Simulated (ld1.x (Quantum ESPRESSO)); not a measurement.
# Rhenium: generating and testing an ultrasoft potential

Do these settings give a usable potential? It is generated, then checked for transferability, scattering, ghosts and hardness.

The numbers are computed with ld1.x (Quantum ESPRESSO) 7.5 (LDA (PZ), scalar-relativistic, spin-unpolarised reference atom).

**1. Settings**

The settings as typed:

| Quantity | Value |
| --- | --- |
| element | rhenium (Re, Z = 75) |
| type | ultrasoft |
| frozen core | [Kr] 4d10 |
| valence charge | 29 |
| reference configuration | 4f13 5s2 5p6 5d6 6s2 6p0 |
| partial waves | 5s (bound): rcut 1.40, rcutus 1.60 bohr; 6s (bound): rcut 1.40, rcutus 1.60 bohr; 5p (bound): rcut 1.55, rcutus 1.95 bohr; 6p (bound, empty): rcut 1.55, rcutus 1.95 bohr; 5d (bound): rcut 1.35, rcutus 1.45 bohr; 5d channel at -0.05 Ry: rcut 1.35, rcutus 1.45 bohr; 4f (bound): rcut 0.70, rcutus 0.80 bohr; 4f channel at 0.65 Ry: rcut 0.70, rcutus 0.80 bohr |
| local potential | all-electron potential smoothed inside 0.80 bohr (lloc = -1) |
| core correction | a·sin(br)/r model core inside 0.70 bohr |
| augmentation charge | built from norm-conserving waves at rcut, not smoothed further |

The nodes and maxima of the atom's own shells, from an earlier all-electron run, set the scale for the radii.

All-electron outer shells of the reference configuration (LDA (PZ), scalar-relativistic, ld1.x):

```csv
shell,level (eV),outermost node (bohr),outermost maximum (bohr)
4p,-457.37,0.23,0.43
4d,-265.54,0.21,0.44
5s,-89.51,0.52,0.92
4f,-52.15,–,0.41
5p,-50.12,0.56,1.05
5d,-6.59,0.61,1.38
6s,-6.26,1.22,2.51
6p,-1.40,1.45,3.56
```

**2. Generation**

The input, Re.in:

```
 &input
   title='Re', zed=75., rel=1, dft='PZ', iswitch=3,
   config='[Xe] 4f13 5d6 6s2 6p0',
   nld=4, rlderiv=2.15, eminld=-9.0, emaxld=5.0, deld=0.04
 /
 &inputp
   pseudotype=3, tm=.true., lloc=-1, rcloc=0.80,
   nlcc=.true., rcore=0.70,
   file_pseudopw='Re.UPF', file_wfcaegen='ae.wfc', file_wfcncgen='nc.wfc', file_beta='beta', file_chi='chi', file_wfcusgen='us.wfc'
 /
8
5S  1  0   2.00   0.00  1.40  1.60  0.0
6S  2  0   2.00   0.00  1.40  1.60  0.0
5P  2  1   6.00   0.00  1.55  1.95  0.0
6P  3  1   0.00   0.00  1.55  1.95  0.0
5D  3  2   6.00   0.00  1.35  1.45  0.0
5D  3  2   0.00  -0.05  1.35  1.45  0.0
4F  4  3  13.00   0.00  0.70  0.80  0.0
4F  4  3   0.00   0.65  0.70  0.80  0.0
 &test
   configts(1)='4f13 5s2 5p6 5d6 6s2 6p0'
 /
```

Run with:

```console
$ ld1.x < Re.in > Re.out
```

Output in Re.out (without the banner and most projector matrices):

```text
     Program LD1 v.7.5
     --------------------------- All-electron run ----------------------------

     Re
     scalar relativistic calculation

     atomic number is 75.00
     dft =PZ   lsd =0 sic =0 latt =0  beta=0.20 tr2=1.0E-14
     Exchange-correlation= PZ
                           (   1   1   0   0   0   0   0)
     mesh =1275 r(mesh) = 100.23444 a.u. xmin = -7.00 dx = 0.01250
     1 Ry =  13.60569312 eV, c = 137.03599908

     n l     nl                  e(Ry)          e(Ha)          e(eV)
     1 0     1S 1( 2.00)     -5263.8253     -2631.9127    -71617.9918
     2 0     2S 1( 2.00)      -913.4181      -456.7091    -12427.6866
     2 1     2P 1( 6.00)      -797.4845      -398.7422    -10850.3289
     3 0     3S 1( 2.00)      -212.1755      -106.0877     -2886.7946
     3 1     3P 1( 6.00)      -177.9986       -88.9993     -2421.7942
     4 0     4S 1( 2.00)       -44.8579       -22.4289      -610.3227
     4 1     4P 1( 6.00)       -33.6163       -16.8081      -457.3724
     3 2     3D 1(10.00)      -139.1914       -69.5957     -1893.7955
     5 0     5S 1( 2.00)        -6.5788        -3.2894       -89.5090
     5 1     5P 1( 6.00)        -3.6837        -1.8418       -50.1191
     4 2     4D 1(10.00)       -19.5168        -9.7584      -265.5392
     4 3     4F 1(13.00)        -3.8329        -1.9165       -52.1497
     5 2     5D 1( 6.00)        -0.4842        -0.2421        -6.5884
     6 0     6S 1( 2.00)        -0.4603        -0.2301        -6.2625
     6 1     6P 1( 0.00)        -0.1031        -0.0515        -1.4022

     final scf error:  5.0E-15 reached in  27 iterations

     Etot =  -33362.179130 Ry,  -16681.089565 Ha, -453915.571158 eV

     Ekin =   36867.289094 Ry,   18433.644547 Ha,  501605.021695 eV
     Encl =  -82561.861419 Ry,  -41280.930710 Ha,-1123311.350134 eV
     Eh   =   12972.680782 Ry,    6486.340391 Ha,  176502.313706 eV
     Exc  =    -640.287587 Ry,    -320.143794 Ha,   -8711.556424 eV

     normalization and overlap integrals

     s(1S/1S) =  1.000000  <r> =   0.0180  <r2> =    0.0004  r(max) =   0.0112
     s(2S/2S) =  1.000000  <r> =   0.0763  <r2> =    0.0069  r(max) =   0.0644
     s(2P/2P) =  1.000000  <r> =   0.0684  <r2> =    0.0057  r(max) =   0.0527
     s(3S/3S) =  1.000000  <r> =   0.1976  <r2> =    0.0446  r(max) =   0.1818
     s(3P/3P) =  1.000000  <r> =   0.1980  <r2> =    0.0455  r(max) =   0.1795
     s(4S/4S) =  1.000000  <r> =   0.4400  <r2> =    0.2186  r(max) =   0.4148
     s(4P/4P) =  1.000000  <r> =   0.4676  <r2> =    0.2487  r(max) =   0.4306
     s(3D/3D) =  1.000000  <r> =   0.1793  <r2> =    0.0377  r(max) =   0.1470
     s(5S/5S) =  1.000000  <r> =   1.0205  <r2> =    1.1697  r(max) =   0.9231
     s(5P/5P) =  1.000000  <r> =   1.1841  <r2> =    1.5890  r(max) =   1.0460
     s(4D/4D) =  1.000000  <r> =   0.4976  <r2> =    0.2866  r(max) =   0.4415
     s(4F/4F) =  1.000000  <r> =   0.5654  <r2> =    0.3938  r(max) =   0.4148
     s(5D/5D) =  1.000000  <r> =   1.8254  <r2> =    4.0256  r(max) =   1.3771
     s(6S/6S) =  1.000000  <r> =   3.0012  <r2> =   10.3019  r(max) =   2.5093
     s(6P/6P) =  1.000000  <r> =   4.5554  <r2> =   24.4621  r(max) =   3.5609

     ------------------------ End of All-electron run ------------------------

     --------------------- Generating US pseudopotential ---------------------

      Generating local potential from pseudized AE potential:
      Matching radius rcloc =   0.8000

      Local pseudo, rcloc= 0.805 Estimated cut-off energy=    38.17 Ry

      Computing core charge for nlcc:

       r > 0.70 : true rho core
       r < 0.70 : rho core = a sin(br)/r    a=  48.65  b=   3.84

      Integrated core pseudo-charge :  11.38

      Wfc   5S  rcut= 1.394  Using Troullier-Martins method
      Wfc-us  5S rcutus= 1.580  Estimated cut-off energy=    22.02 Ry

      Wfc   6S  rcut= 1.394  Using Troullier-Martins method
      Wfc-us  6S rcutus= 1.580  Estimated cut-off energy=    43.84 Ry

      Wfc   5P  rcut= 1.541  Using Troullier-Martins method
      Wfc-us  5P rcutus= 1.930  Estimated cut-off energy=    23.17 Ry

      Wfc   6P  rcut= 1.541  Using Troullier-Martins method
      Wfc-us  6P rcutus= 1.930  Estimated cut-off energy=    42.94 Ry

      Wfc   5D  rcut= 1.360  Using Troullier-Martins method
      Wfc-us  5D rcutus= 1.466  Estimated cut-off energy=    52.01 Ry

      Wfc   5D  rcut= 1.360  Using Troullier-Martins method
      Wfc-us  5D rcutus= 1.466  Estimated cut-off energy=    52.83 Ry

      Wfc   4F  rcut= 0.692  Using Troullier-Martins method
      Wfc-us  4F rcutus= 0.805  Estimated cut-off energy=   245.95 Ry

      Wfc   4F  rcut= 0.692  Using Troullier-Martins method
      Wfc-us  4F rcutus= 0.805  Estimated cut-off energy=   323.69 Ry

     ------------------- End of pseudopotential generation -------------------

     [... the all-electron block is printed once more ...]


     Computing logarithmic derivative in   2.14638

       Warning: n=4, l=3 expected 0 nodes, found 1
       Setting wfc to zero for this iteration
       (This warning will only be printed once per wavefunction)

     Computing logarithmic derivative in   2.14638
     Computing the partial wave expansion
     R is outside the sphere for l=    0 j= 0.00
     R is outside the sphere for l=    0 j= 0.00
     R is outside the sphere for l=    1 j= 0.00
     R is outside the sphere for l=    1 j= 0.00
     R is outside the sphere for l=    2 j= 0.00
     R is outside the sphere for l=    2 j= 0.00
     R is outside the sphere for l=    3 j= 0.00
     R is outside the sphere for l=    3 j= 0.00

     ---------------------- Testing the pseudopotential ----------------------

     Re
     scalar relativistic calculation

     atomic number is 75.00   valence charge is 29.00
     dft =PZ   lsd =0 sic =0 latt =0  beta=0.20 tr2=1.0E-14
     mesh =1275 r(mesh) = 100.23444 xmin = -7.00 dx = 0.01250

     n l     nl             e AE (Ry)        e PS (Ry)    De AE-PS (Ry)
     4 3     4F   1(13.00)       -3.83294       -4.07677        0.24383  !
     1 0     5S   1( 2.00)       -6.57879       -6.70159        0.12281  !
     2 1     5P   1( 6.00)       -3.68368       -3.79295        0.10927  !
     3 2     5D   1( 6.00)       -0.48424       -0.56326        0.07902  !
     2 0     6S   1( 2.00)       -0.46028       -0.39173       -0.06856  !
     3 1     6P   1( 0.00)       -0.10306       -0.08957       -0.01350  !

     eps = 9.6E-15  iter = 27

     Etot =  -33362.179130 Ry,  -16681.089565 Ha, -453915.571158 eV
     Etotps =  -846.329577 Ry,    -423.164789 Ha,  -11514.900512 eV

     Ekin =     363.120001 Ry,     181.560001 Ha,    4940.499301 eV
     Encl =   -2149.110185 Ry,   -1074.555093 Ha,  -29240.133670 eV
     Ehrt =     733.223474 Ry,     366.611737 Ha,    9976.013571 eV
     Ecxc =    -108.981753 Ry,     -54.490877 Ha,   -1482.772289 eV
     (Ecc =     -31.960139 Ry,     -15.980070 Ha,    -434.839849 eV)
     Epseu=     315.418886 Ry,     157.709443 Ha,    4291.492575 eV

     ---------------------- End of pseudopotential test ----------------------
```

It took 3.7 s on 1 thread, shared host. This counts the later configuration tests of the new file too.

Partial waves on a coarse radial grid (AE all-electron, PS pseudo):

```csv
r (bohr),6s AE,6s PS,5d AE,5d PS
0.098,-0.0473,-0.1687,0.2408,0.0021
0.195,-0.0671,-0.3210,0.0460,0.0161
0.292,0.1588,-0.4459,-0.2772,0.0510
0.390,0.1752,-0.5347,-0.3705,0.1121
0.488,0.0296,-0.5808,-0.2603,0.1981
0.585,-0.1385,-0.5839,-0.0592,0.3014
0.682,-0.2575,-0.5482,0.1580,0.4131
0.780,-0.3084,-0.4798,0.3550,0.5232
0.878,-0.2972,-0.3878,0.5143,0.6203
0.975,-0.2408,-0.2823,0.6323,0.6967
1.072,-0.1562,-0.1706,0.7146,0.7510
1.170,-0.0558,-0.0578,0.7670,0.7846
1.268,0.0490,0.0507,0.7947,0.8008
1.365,0.1500,0.1515,0.8033,0.8043
1.463,0.2450,0.2454,0.7979,0.7979
1.560,0.3294,0.3294,0.7823,0.7823
1.658,0.4039,0.4039,0.7592,0.7592
1.755,0.4666,0.4666,0.7314,0.7314
1.852,0.5188,0.5188,0.7005,0.7005
1.950,0.5614,0.5614,0.6675,0.6675
2.047,0.5944,0.5944,0.6340,0.6340
2.145,0.6194,0.6194,0.6001,0.6001
2.242,0.6370,0.6370,0.5670,0.5670
2.340,0.6480,0.6480,0.5344,0.5344
2.438,0.6536,0.6536,0.5028,0.5028
2.535,0.6542,0.6542,0.4728,0.4728
```

[end of part 1 of 2]
